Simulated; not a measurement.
**PaTe (CsCl type): response to moved atoms and strain**

Aim: move atoms of PaTe (CsCl type) or strain its cell, and read the forces, the stress and the rise in energy. The cell was built by placing the elements on the sites of a structure type; the runs don't test whether it is the stable form.

Computed with an electronic-structure code (DFT LDA, scalar-relativistic, plane waves, PAW, unless a step's input says otherwise).

## (1) The structure to begin with

The structure is cubic, space group Pm-3m (No. 221). The conventional cell has a = 3.654 Å, b = 3.654 Å, c = 3.654 Å, α = 90.00°, β = 90.00°, γ = 90.00°. Around Pa (site symmetry m-3m) lie 8 Te at 3.16 Å. Te (site symmetry m-3m) has 8 Pa at 3.16 Å as nearest neighbours.

As a file:

```xyz
2
Lattice="3.6535 0.0000 0.0000 0.0000 3.6535 0.0000 0.0000 0.0000 3.6535" Properties=species:S:1:pos:R:3 pbc="T T T"
Pa    0.0000    0.0000    0.0000
Te    1.8268    1.8268    1.8268
```

This cell comes from an earlier session at LDA: 24.385 Å³/atom at 0.00 GPa, on a 8×8×8 mesh.

The changes: atom 1 (Pa) moved 0.08 Å along x; strain e2 = +0.02, atoms carried along.

## (2) Atom 1 (Pa) moved 0.08 Å along x

Contents of input.yaml:

```yaml
crystal:
  lattice:
    - [3.6535493271, 0.0, 0.0]
    - [0.0, 3.6535493271, 0.0]
    - [0.0, 0.0, 3.6535493271]
  atoms:
    - { symbol: Pa, position: [0.0218965156, 0.0, 0.0], spin: 0.05 }
    - { symbol: Te, position: [0.5, 0.5, 0.5] }
basis:
  ecutwfc: 420
  ecutrho_ratio: 4
kpoints:
  mp_grid: { grid: [8, 8, 8] }
hamiltonian:
  xc: lda
scf:
  occupations: { method: gaussian, width: 0.05 }
  lower_state_search: "off"
output:
  forces: true
  stress: true
  eigenvalues: true
  populations: true
  write_density: true
  write_potential: true
  elf: true
  volumetric_format: npy
magnetization:
  spin_polarized: true
checkpoint:
  read: start.run
  write: ck
  compress: false
  write_wavefunctions: false
  write_every: 100000
```

start.run holds the converged state of the cell before the atoms were moved.

The run is started by

```console
> dft run input.yaml --threads 4 --pin off --max-ram 4096MiB --backend cpu --events-out ev --progress --plain --runs-dir out
```

Log:

```text
Warning: checkpoint.read: the run can stay near the saved state's solution: 1 site(s) moved relative to the saved geometry (max |Δs| = 2.190e-2 fractional); the SCF starts from the saved state under `checkpoint.density_extrapolation: transplant`, in force with no word given. A run without `checkpoint.read` takes nothing of the state. A lower free energy from it at the same positions (and U, V and field ramp, if any) shows a solution that this start missed, and an equal or higher one rules none out (checkpoint.read, Limitations, in the input reference)
Warning: RAYON_NUM_THREADS=4 ignored (pool sized by the plan → 4); use --threads N
Pa: projections on atomic orbitals take those of the free atom [Xe 4f14 5d10] 5f2 6s2 6p6 6d1 7s2, of charge +0.00 (hamiltonian.pseudopotentials.projection_atoms); the dataset's partial waves leave at most 6.5e-5 of an orbital's norm unspanned inside its sphere
band count auto-derived: 24 (N_el = 29.0; filled up to band 15; 19 by the electrons, moments and atoms)
Engine: dft, aarch64-unknown-linux-gnu
Pseudopotentials: kind: paw
Pseudopotential: Pa, paw, valence charge 13, recommended cutoff 420 eV (normal), Pa.paw
Pseudopotential: Te, paw, valence charge 16, recommended cutoff 420 eV (normal), Te.paw
Functional definition: SPW92
  exchange = slater_x
  correlation = pw_c
Crystal: 2 atoms, lattice volume = 48.769 Å³
Basis set: ecut = 420 eV, 949 PW (Γ)
Bands: 24, of which v1, the nominal top of the filled ones, is band 15 counted from 1 (14 counted from 0)
Symmetry: 8 space group operations
Space group: P4mm (ITA 99), of the structure as read, at distance tolerance 3.7e-5 Å
Magnetic group: BNS 99.163 (UNI 823), of the structure as read, at distance tolerance 3.7e-5 Å
k-points: 75 of 512 (time reversal used)
Non-local potential: Pa, projectors of the file, l = 0: 3, l = 1: 2, l = 2: 2, l = 3: 3
Non-local potential: Te, projectors of the file, l = 0: 2, l = 1: 2, l = 2: 2, l = 3: 2
PAW form: soft (Blöchl's): semilocal exchange-correlation on the pseudo side does not see the compensation charge
PAW frozen core: Pa, regenerated for the run's functional, and the local potential with it (the file was generated under x = pbe(κ = 0.804, μ = 0.2195149727645171), c = pbe(β = 0.06672455060314922))
PAW frozen core: Te, regenerated for the run's functional, and the local potential with it (the file was generated under x = pbe(κ = 0.804, μ = 0.2195149727645171), c = pbe(β = 0.06672455060314922))
PAW one-centre angular grid: Pa, 590 points (default); XC on 64 Gauss nodes
PAW one-centre angular grid: Te, 590 points (default); XC on 64 Gauss nodes
Initial density: read from a saved state, or passed on in memory by an earlier SCF of this step, an earlier step, the calling program or the single point that the run made first, carried with its atoms to this geometry
Starting moments: Σ|m| = 0.05 μB on 1 of 2 sites; this step starts from the density that it was given
Initial wavefunctions: pseudopotential atomic-orbital guess
Functional: x = slater, c = lda
iter 1 solved again at ethr=7.48e-5 eV; its pass at ethr=3.10e-3 eV (dr2=2.17e-2 eV) is discarded
SCF iter   1: F=—  HF=-20107.360377 eV  |F-HF|=—  |Δ(HF+E_count)|=         —  Δρ=2.85e-3 (↑2.84e-3 ↓2.85e-3)  dr2=2.20e-2  dr2_m=2.32e-6  M=-0.000 μB ∫|m|=0.001 μB  β_m=0.30  ethr=7.48e-5  ⟨swp⟩=1.3  Hψ=21702  notcnv=0
preconditioner: auto → Kerker (q_TF=auto, 2.502 Å⁻¹)  [metal: Δε(μ)=0.037 eV  Ē_g=11.329 eV  σ=0.050 eV  W_gap=0.35  n_scr=18 (ndim 8)  ℏωp=21.9 eV  f_vac=0.000  D(μ)=2.28/eV (n_scr^D=18)]
spin=Collinear: Kerker preconditioning applied to the charge; magnetization (m = ρ↑ − ρ↓) channel mixes plain (no charge-response kernel on spin).
SCF iter   2: F=—  HF=-20107.357115 eV  |F-HF|=—  |Δ(HF+E_count)|=   3.26e-3  Δρ=2.11e-3 (↑2.10e-3 ↓2.11e-3)  dr2=1.27e-2  dr2_m=1.32e-6  M=-0.000 μB ∫|m|=0.001 μB  β_m=0.65  ethr=7.48e-5  ⟨swp⟩=1.0  Hψ=3600  notcnv=0
SCF iter   3: F=—  HF=-20107.352901 eV  |F-HF|=—  |Δ(HF+E_count)|=   4.21e-3  Δρ=2.57e-4 (↑2.57e-4 ↓2.57e-4)  dr2=1.13e-4  dr2_m=5.01e-9  M=-0.000 μB ∫|m|=0.000 μB  β_m=0.76  ethr=4.38e-5  ⟨swp⟩=2.1  Hψ=5934  notcnv=0
SCF iter   4: F=—  HF=-20107.352879 eV  |F-HF|=—  |Δ(HF+E_count)|=   2.26e-5  Δρ=8.92e-5 (↑8.84e-5 ↓8.92e-5)  dr2=1.02e-5  dr2_m=3.06e-10  M=-0.000 μB ∫|m|=0.000 μB  β_m=0.83  ethr=3.89e-7  ⟨swp⟩=2.4  Hψ=5153  notcnv=0
SCF iter   5: F=—  HF=-20107.352880 eV  |F-HF|=—  |Δ(HF+E_count)|=   1.58e-6  Δρ=2.41e-5 (↑2.40e-5 ↓2.41e-5)  dr2=7.47e-7  dr2_m=2.95e-11  M=-0.000 μB ∫|m|=0.000 μB  β_m=0.80  ethr=3.50e-8  ⟨swp⟩=1.5  Hψ=4403  notcnv=0
SCF iter   6: F=-20107.352880 eV  HF=-20107.352880 eV  |F-HF|=1.26e-8  |Δ(HF+E_count)|=   1.68e-7  Δρ=6.60e-6 (↑6.59e-6 ↓6.60e-6)  dr2=4.52e-8  dr2_m=7.34e-12  M=-0.000 μB ∫|m|=0.000 μB  ethr=3.45e-10  ⟨swp⟩=10.0  Hψ=23372  notcnv=0
WARN: the starting moments were not kept: the SCF closed with an absolute magnetisation of 2.7e-6 μB, where they sum to 0.05 μB in size (1 site). That is at most 0.1 of that sum. Measured as dr2_m measures the in/out step, that magnetisation stands 8.6e-13 eV from none, at or under the dr2_threshold of 1.0e-7 eV: it is no larger than a step whose dr2_m would equal this threshold. The system may hold no moment; this SCF shows only that its start led to no more than that. This SCF took its magnetisation from a saved state (the deck's checkpoint.read, a session's seed or a resume), or from the single point or search that the run made first, and not from the starting moments. Where the run's atoms have moved since that state, how it is taken is a key of its own (checkpoint.density_extrapolation: follow_atoms, where typed, takes the whole of its magnetisation to them with its atoms, but for some exceptions; the density_extrapolation keyword of a session's seed is the same key). To be rid of a resumed run's state, run its deck in a fresh run directory. To be rid of the state of a single point that the run made first, give starting moments in the input or, where a deck that gives them still makes one, type scf.lower_state_search: off. To try another start, run it without that state.
SCF 1 converged in 6 iterations: F = -20107.352880 eV  dr2 = 4.52e-8
SCF converged after 6 iterations
Magnetization: -0.0000 μB (14.5000 up, 14.5000 down)
Absolute magnetization: 0.0000 μB (∫|ρ↑−ρ↓|, with the PAW one-centre terms)
Spin contamination: 0.0000 ħ² per cell (⟨S²⟩ above its minimum at these occupations)
Per-site moments (μB) at R_I (Å): [(-3.498397345898681e-8, 1.2864070975292643), (-1.9615078559722702e-8, 1.2864070975292643)]
Free energy (F): -20107.352880 eV
Harris-Foulkes:  -20107.352880 eV  (|F-HF|=1.26e-8)
Internal energy: -20107.350065 eV  (E = F + TS)
E sigma→0 (E₀):  -20107.351473 eV
Entropy (-TS):   -0.002815 eV (-1.407 meV/atom)
Fermi energy:    17.678079 eV
--- Per-component energies (eV) ---
  E_band       = -110.492964
  E_kinetic    = 434.745531
  E_local      = -1213.708648  (includes V_loc(G=0)·N_el)
  E_nonlocal   = -108.372165
  E_hartree    = 776.983020
  E_xc         = -360.199890
  E_vxc        = -286.923091  (∫ρ·V_xc dr)
  E_paw        = -16604.858748  (= ΣΔE_a)
  E_vpaw       = -490.199516  (= ΣTr[D̂ρ^β])
  E_aug_tail   = -0.000174  (compensation charges beyond the density's cutoff)
  E_ewald      = -3032.889850
  E_core_change = 0.950858  (= ΣΔE_core)
  E_smearing   = -0.002815  (= −TS)
  E_closure    = 0.000000  (closes the sum)
  Σ components = -20107.352880   (vs F -20107.352880, Δ=0.00e0)
--- Forces (eV/Å), atoms counted from 1 ---
  atom   1  Pa    -0.47924586     0.00000000     0.00000000
  atom   2  Te     0.47928796     0.00000000     0.00000000
  max |Σ_I F_I| component: 4.21e-5 eV/Å
--- Stress (GPa, compression-positive) ---
        0.183619      -0.000000       0.000000
        0.000000       0.279248       0.000000
        0.000000       0.000000       0.279248
  P = ⅓ Tr σ = 0.2474 GPa (2.474 kbar)
--- Band table (eV; the first three rows and the last of 150) ---
  k-point 0 ↑: bands = ["-24.6643", "-19.7623", "-19.7622", "-19.7622", "-19.7585", "-19.7580", "-0.8156", "-0.8145", "-0.8145", "3.9780", "15.2400", "15.4128", "15.7373", "15.7373", "15.9255", "18.0184", "18.0184", "18.0216", "18.4174", "19.7800", "19.7808", "19.7808", "20.4930", "21.4112"]
  k-point 1 ↑: bands = ["-24.6574", "-19.7630", "-19.7628", "-19.7621", "-19.7584", "-19.7561", "-1.0469", "-0.7928", "-0.7927", "4.2770", "14.3933", "15.3144", "15.5974", "15.8017", "16.2734", "17.9488", "18.0295", "18.0329", "18.3849", "19.4427", "19.4437", "19.6831", "21.4782", "21.5579"]
  k-point 2 ↑: bands = ["-24.6408", "-19.7645", "-19.7644", "-19.7620", "-19.7582", "-19.7511", "-1.5298", "-0.7397", "-0.7396", "4.9867", "12.7298", "15.1988", "15.2398", "15.8576", "17.1557", "17.7368", "18.0658", "18.0680", "18.3121", "19.0580", "19.0599", "20.1409", "21.6760", "22.8185"]
  k-point 74 ↓: bands = ["-24.5289", "-19.7711", "-19.7711", "-19.7710", "-19.7369", "-19.7363", "-1.4590", "-1.4590", "-1.4557", "6.4366", "11.3223", "11.3223", "11.3235", "18.2289", "18.2289", "18.2292", "18.6733", "18.6733", "18.6747", "18.8154", "23.0173", "23.0173", "23.0526", "24.9332"]
--- Löwdin populations: 2 sites ---
  site symbol       q [e]    m [muB]
     0     Pa     13.6627    -0.0000
     1     Te     15.2742    -0.0000
  spilling = 0.002177 (of n_electrons = 29.000000)
```

Wall time 13 s (4 threads of Arm Neoverse N1, shared host); peak memory 0.55 GiB.

Result: volume 24.385 Å³/atom, pressure 0.25 GPa, metallic, no moment left.

Forces on the atoms, as numbers:

```tsv
atom	x (eV/Å)	y (eV/Å)	z (eV/Å)
Pa1	-0.479	0.000	0.000
Te2	0.479	0.000	0.000
```

Density in a lattice plane of the grid's cell (edges 3.65 and 3.65 Å, at 0.000 of the third edge), which holds Pa.

Values in e/Å³, 12 rows by 12 columns:
```
2.04 2.01 1.88 1.27 0.55 0.25 0.18 0.20 0.35 0.85 1.64 1.97
1.94 1.85 1.45 0.80 0.35 0.19 0.16 0.16 0.24 0.52 1.12 1.69
1.24 1.13 0.76 0.39 0.21 0.15 0.14 0.14 0.16 0.27 0.55 0.96
0.51 0.47 0.33 0.21 0.15 0.13 0.13 0.13 0.13 0.16 0.25 0.40
0.24 0.23 0.19 0.16 0.14 0.13 0.13 0.13 0.12 0.13 0.16 0.20
0.19 0.19 0.17 0.15 0.14 0.14 0.14 0.13 0.12 0.13 0.14 0.17
0.24 0.23 0.19 0.16 0.14 0.13 0.13 0.13 0.12 0.13 0.16 0.20
0.51 0.47 0.33 0.21 0.15 0.13 0.13 0.13 0.13 0.16 0.25 0.40
1.24 1.13 0.76 0.39 0.21 0.15 0.14 0.14 0.16 0.27 0.55 0.96
1.94 1.85 1.45 0.80 0.35 0.19 0.16 0.16 0.24 0.52 1.12 1.69
2.04 2.01 1.88 1.27 0.55 0.25 0.18 0.20 0.35 0.85 1.64 1.97
2.19 2.09 1.99 1.49 0.66 0.28 0.20 0.22 0.41 1.02 1.84 2.02
```
Columns run along the first of these edges and rows up along the second, over one cell in 12 and 12 even steps from the bottom left corner. Atoms in the plane (fractional): Pa at (0.02, 0.00).

ELF in the same plane.

Values, 12 rows by 12 columns:
```
0.12 0.21 0.60 0.73 0.52 0.33 0.36 0.34 0.40 0.66 0.73 0.41
0.64 0.66 0.69 0.56 0.30 0.22 0.27 0.25 0.23 0.43 0.66 0.70
0.77 0.73 0.56 0.28 0.14 0.15 0.20 0.18 0.14 0.19 0.44 0.68
0.55 0.49 0.30 0.15 0.12 0.15 0.18 0.16 0.13 0.12 0.22 0.42
0.38 0.35 0.26 0.18 0.16 0.17 0.17 0.17 0.15 0.16 0.21 0.31
0.40 0.38 0.30 0.23 0.19 0.18 0.17 0.17 0.17 0.19 0.25 0.34
0.38 0.35 0.26 0.18 0.16 0.17 0.17 0.17 0.15 0.16 0.21 0.31
0.55 0.49 0.30 0.15 0.12 0.15 0.18 0.16 0.13 0.12 0.22 0.42
0.77 0.73 0.56 0.28 0.14 0.15 0.20 0.18 0.14 0.19 0.44 0.68
0.64 0.66 0.69 0.56 0.30 0.22 0.27 0.25 0.23 0.43 0.66 0.70
0.12 0.21 0.60 0.73 0.52 0.33 0.36 0.34 0.40 0.66 0.73 0.41
0.02 0.04 0.49 0.78 0.63 0.39 0.40 0.39 0.49 0.75 0.74 0.22
```
Columns run along the first of these edges and rows up along the second, over one cell in 12 and 12 even steps from the bottom left corner. Atoms in the plane (fractional): Pa at (0.02, 0.00).

Both are smooth fields of the valence electrons: close to the nuclei they are not physical.

Outside the cores ELF peaks at 0.61 on the Te–Pa line, 1.3 Å from Te; 0.61 beside Te, off the lines to its neighbours, 1.2 Å from Te.

ELF in the plane through atom 1 (Pa) and two of its nearest Te neighbours, 7.2 Å on a side, that atom in the middle and its first bond to the right.

Values, 10 rows by 13 columns:
```
0.20 0.63 0.70 0.70 0.41 0.19 0.56 0.38 0.33 0.55 0.39 0.28 0.77
0.18 0.72 0.10 0.21 0.66 0.27 0.54 0.04 0.01 0.46 0.45 0.33 0.64
0.13 0.24 0.64 0.69 0.40 0.31 0.54 0.55 0.52 0.53 0.22 0.12 0.37
0.54 0.57 0.39 0.26 0.36 0.40 0.37 0.23 0.17 0.19 0.44 0.58 0.56
0.26 0.16 0.51 0.43 0.31 0.72 0.26 0.68 0.27 0.49 0.45 0.06 0.27
0.16 0.06 0.48 0.44 0.27 0.68 0.26 0.71 0.31 0.51 0.45 0.07 0.26
0.58 0.57 0.44 0.18 0.15 0.22 0.38 0.40 0.36 0.30 0.47 0.58 0.54
0.37 0.13 0.23 0.53 0.54 0.58 0.48 0.27 0.40 0.68 0.64 0.23 0.14
0.65 0.34 0.50 0.42 0.01 0.15 0.57 0.21 0.67 0.23 0.11 0.72 0.21
0.76 0.27 0.48 0.51 0.25 0.38 0.57 0.17 0.43 0.71 0.71 0.62 0.23
```
Atoms in the plane (Å from the middle): Te (-3.2, -0.1), Te (-1.1, -3.0), Pa (-2.1, 3.0), Te (1.0, 3.0), Pa (0.0, 0.0), Te (3.1, 0.0), Pa (2.1, -3.0).

## (3) Strain e2 = +0.02, atoms carried along

Contents of input.yaml:

```yaml
crystal:
  lattice:
    - [3.6535493271, 0.0, 0.0]
    - [0.0, 3.7266203136, 0.0]
    - [0.0, 0.0, 3.6535493271]
  atoms:
    - { symbol: Pa, position: [0.0, 0.0, 0.0], spin: 0.05 }
    - { symbol: Te, position: [0.5, 0.5, 0.5] }
basis:
  ecutwfc: 420
  ecutrho_ratio: 4
kpoints:
  mp_grid: { grid: [8, 8, 8] }
hamiltonian:
  xc: lda
scf:
  occupations: { method: gaussian, width: 0.05 }
output:
  forces: true
  stress: true
  eigenvalues: true
  populations: true
magnetization:
  spin_polarized: true
```

The run is started by

```console
> dft run input.yaml --threads 4 --pin off --max-ram 4096MiB --backend cpu --events-out ev --progress --plain --runs-dir out
```

Log (excerpt; [...] marks lines left out):

```text
Warning: where an SCF of this run starts from atoms to list the orders of its open shells, Pa (site 0, from 0) starts with 1.24 μB on its 5f shell, in the place of the 0.05 μB that the deck gives it: an open f shell starts with all that it can hold by Hund's first rule. To start from [...]
Warning: RAYON_NUM_THREADS=4 ignored (pool sized by the plan → 4); use --threads N
Pa: projections on atomic orbitals take those of the free atom [Xe 4f14 5d10] 5f2 6s2 6p6 6d1 7s2, of charge +0.00 (hamiltonian.pseudopotentials.projection_atoms); the dataset's partial waves leave at most 6.5e-5 of an orbital's norm unspanned inside its sphere
band count auto-derived: 24 (N_el = 29.0; filled up to band 15; 19 by the electrons, moments and atoms)
[...]
[... 4 set-up lines as earlier in the session ...]
[...]
Crystal: 2 atoms, lattice volume = 49.745 Å³
Basis set: ecut = 420 eV, 973 PW (Γ)
Bands: 24, of which v1, the nominal top of the filled ones, is band 15 counted from 1 (14 counted from 0)
[...]
WARN: the starting moments were not kept: the SCF closed with an absolute magnetisation of 4.2e-6 μB, where they sum to 0.05 μB in size (1 site). That is at most 0.1 of that sum. Measured as dr2_m measures the in/out step, that magnetisation stands 5.0e-12 eV from none, at or under the [...]
SCF converged after 10 iterations
Magnetization: 0.0000 μB (14.5000 up, 14.5000 down)
Absolute magnetization: 0.0000 μB (∫|ρ↑−ρ↓|, with the PAW one-centre terms)
Spin contamination: 0.0000 ħ² per cell (⟨S²⟩ above its minimum at these occupations)
Per-site moments (μB) at R_I (Å): [(3.176415444882481e-6, 1.3139362495603744), (-2.852230342418934e-7, 1.3139362495603744)]
Free energy (F): -20107.360060 eV
[...]
E sigma→0 (E₀):  -20107.358524 eV
Entropy (-TS):   -0.003071 eV (-1.535 meV/atom)
Fermi energy:    17.287980 eV
[...]
--- Forces (eV/Å), atoms counted from 1 ---
  atom   1  Pa     0.00000000     0.00000000     0.00000000
  atom   2  Te     0.00000000     0.00000000     0.00000000
[...]
--- Stress (GPa, compression-positive) ---
       -1.321037       0.000000       0.000000
        0.000000      -3.839858       0.000000
        0.000000       0.000000      -1.321037
  P = ⅓ Tr σ = -2.1606 GPa (-21.606 kbar)
--- Band table (eV; the first three rows and the last of 150) ---
[... band rows left out ...]
[...]
--- Löwdin populations: 2 sites ---
  site symbol       q [e]    m [muB]
     0     Pa     13.6264     0.0000
     1     Te     15.3119    -0.0000
  spilling = 0.002127 (of n_electrons = 29.000000)
```

It took 11 s on 4 threads of Arm Neoverse N1, shared host; peak memory 0.55 GiB.

This gives: volume 24.872 Å³/atom, pressure -2.16 GPa, metallic, no moment left.

## (4) The distortions side by side

| change | change of free energy (meV/atom) | largest force (eV/Å) | largest change of stress (GPa) |
| --- | --- | --- | --- |
| atom 1 (Pa) moved 0.08 Å along x | 9.58 | 0.479 | 0.28 |
| strain e2 = +0.02, atoms carried along | 5.99 | 0.000 | 3.84 |

Moving atom 1 by 0.08 Å meets a restoring force of 0.479 eV/Å along the move, a force constant of about 6.0 eV/Å². The strain e2 = +0.02 changes that stress component by -3.84 GPa (compression positive), a ratio of 192 GPa; that is a secant over a finite strain with the atoms carried along, not the elastic constant. No change lowers the energy by more than 0.5 meV/atom; other distortions weren't tried. Spin–orbit coupling is left out, though the cell holds Pa; in elements this heavy it can shift levels and gaps by tenths of an eV. A run loses the moments it was seeded with; other starts can end magnetic.
